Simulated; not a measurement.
**BaSc2C2: what a guessed cell relaxes into**

Aim: relax a trial structure of BaSc2C2 and see where it ends.

Computed with an electronic-structure code (DFT PBE, scalar-relativistic, plane waves, PAW, unless a step's input says otherwise).

### 1 The system as given

It takes space group P4/mmm (No. 123, tetragonal). The conventional cell has a = 4.307 Å, b = 4.307 Å, c = 5.913 Å, α = 90.00°, β = 90.00°, γ = 90.00°. Around Ba (site symmetry 4/mmm) lie 8 C at 3.26 Å and 8 Sc at 3.66 Å. Around Sc (site symmetry mmm) lie 4 C at 2.80 Å and 4 Sc at 3.05 Å. C (site symmetry 4mm) is surrounded by 1 C at 2.33 Å and 4 Sc at 2.80 Å and 4 Ba at 3.26 Å.

As a file:

```
Ba Sc C
1.0
     4.30680    0.00000    0.00000
     0.00000    4.30680    0.00000
     0.00000    0.00000    5.91335
Ba Sc C
1 2 2
Direct
  0.00000 0.00000 0.00000
  0.50000 0.00000 0.50000
  0.00000 0.50000 0.50000
  0.50000 0.50000 0.80279
  0.50000 0.50000 0.19721
```

The cell is invented: species swapped into a database cell of CeMg2Si2 (P4/mmm, No. 123), with Ba on the Ce sites, Sc on the Mg sites and C on the Si sites. Lengths come from tabulated atomic sizes and are only a guess.

### 2 Probe: one point on a coarse mesh

Input file input.yaml:

```yaml
crystal:
  lattice:
    - [4.30680277, 0.0, 0.0]
    - [0.0, 4.30680277, 0.0]
    - [0.0, 0.0, 5.91335054]
  atoms:
    - { symbol: Ba, position: [0.0, 0.0, 0.0] }
    - { symbol: Sc, position: [0.5, 0.0, 0.5] }
    - { symbol: Sc, position: [0.0, 0.5, 0.5] }
    - { symbol: C, position: [0.5, 0.5, 0.80279011] }
    - { symbol: C, position: [0.5, 0.5, 0.19720989] }
basis:
  ecutwfc: 420
kpoints:
  mp_grid: { grid: [4, 4, 4] }
hamiltonian:
  xc: pbe
scf:
  occupations: { method: gaussian, width: 0.1 }
  lower_state_search: "off"
output:
  forces: true
  stress: true
  eigenvalues: true
```

The run is started by

```console
$ dft run input.yaml --threads 1 --pin off --max-ram 2048MiB --backend cpu --events-out ev --progress --plain --runs-dir out
```

Output, shortened:

```text
Warning: RAYON_NUM_THREADS=1 ignored (pool sized by the plan → 1); use --threads N
[...]
Pseudopotentials: kind: paw
Pseudopotential: Ba, paw, valence charge 10, recommended cutoff 420 eV (normal), Ba.paw
Pseudopotential: Sc, paw, valence charge 11, recommended cutoff 420 eV (normal), Sc.paw
Pseudopotential: C, paw, valence charge 4, recommended cutoff 420 eV (normal), C.paw
Functional definition: PBE
[...]
Crystal: 5 atoms, lattice volume = 109.684 Å³
Basis set: ecut = 420 eV, 2115 PW (Γ), exchange–correlation on 60×60×80 points (8 copies of the dense FFT grid, shifted against one another)
Bands: 25, of which v1, the nominal top of the filled ones, is band 20 counted from 1 (19 counted from 0)
Symmetry: 16 space group operations
[...]
SCF converged after 7 iterations
Free energy (F): -10719.024213 eV
[...]
E sigma→0 (E₀):  -10719.016018 eV
Entropy (-TS):   -0.016391 eV (-3.278 meV/atom)
Fermi energy:    8.179397 eV
[...]
--- Forces (eV/Å), atoms counted from 1 ---
  atom   1  Ba    -0.00000000    -0.00000000     0.00000000
  atom   2  Sc     0.00000000    -0.00000000    -0.00000000
  atom   3  Sc     0.00000000     0.00000000     0.00000000
  atom   4  C      0.00000000     0.00000000    -1.22459012
  atom   5  C     -0.00000000     0.00000000     1.22459012
[...]
--- Stress (GPa, compression-positive) ---
       -9.359342      -0.000000      -0.000000
       -0.000000      -9.359342      -0.000000
       -0.000000      -0.000000     -18.244778
  P = ⅓ Tr σ = -12.3212 GPa (-123.212 kbar)
--- Band table (eV; the first three rows and the last of 18) ---
[... band rows left out ...]
[...]
```

It took 3 s on 1 thread of Intel Xeon Platinum 8488C (Sapphire Rapids), shared host; peak memory 0.41 GiB.

Read-out: pressure -12.3 GPa, largest force 1.22 eV/Å, gap on this mesh none (metal). A cheap, loose relaxation comes first.

### 3 Spin check on a coarse mesh

input.yaml: that of step 2 with these lines changed.

```diff
@@ -9,4 +9,4 @@
     - { symbol: Sc, position: [0.0, 0.5, 0.5] }
-    - { symbol: C, position: [0.5, 0.5, 0.80279011] }
-    - { symbol: C, position: [0.5, 0.5, 0.19720989] }
+    - { symbol: C, position: [0.5, 0.5, 0.80279011], spin: 1.0 }
+    - { symbol: C, position: [0.5, 0.5, 0.19720989], spin: 1.0 }
 basis:
@@ -24 +24,4 @@
   eigenvalues: true
+  populations: true
+magnetization:
+  spin_polarized: true
```

The run is started by

```console
$ dft run input.yaml --threads 1 --pin off --max-ram 2048MiB --backend cpu --events-out ev --progress --plain --runs-dir out
```

Output, shortened:

```text
[...]
SCF converged after 19 iterations
Magnetization: -0.0000 μB (20.0000 up, 20.0000 down)
Absolute magnetization: 0.0000 μB (∫|ρ↑−ρ↓|, with the PAW one-centre terms)
Spin contamination: 0.0000 ħ² per cell (⟨S²⟩ above its minimum at these occupations)
[...]
       -0.000000      -9.359236      -0.000000
       -0.000000      -0.000000     -18.244982
  P = ⅓ Tr σ = -12.3212 GPa (-123.212 kbar)
--- Band table (eV; the first three rows and the last of 36) ---
[... band rows left out ...]
[...]
--- Löwdin populations: 5 sites ---
  site symbol       q [e]    m [muB]
     0     Ba      8.3960    -0.0000
     1     Sc     10.4957    -0.0000
     2     Sc     10.4957    -0.0000
     3      C      5.0095     0.0000
     4      C      5.0095     0.0000
  spilling = 0.014840 (of n_electrons = 40.000000)
```

Run time: 12 s. Hardware: 1 thread of Intel Xeon Platinum 8488C (Sapphire Rapids), shared host; peak memory 0.47 GiB.

By site:

```csv
atom,Löwdin electrons
Ba1,8.40
Sc2,10.50
Sc3,10.50
C4,5.01
C5,5.01
```

The Löwdin counts miss 0.59 of the 40 electrons, which the atomic orbitals do not span, so they are no charges.

The same cell is solved with trial moments on C. The largest site moment that stays is 0.00 μB and the cell's total 0.00 μB. The workflow keeps spin only above 0.25 μB on a site, so the next run goes without spin.

(Part 1 of 3 ends here.)
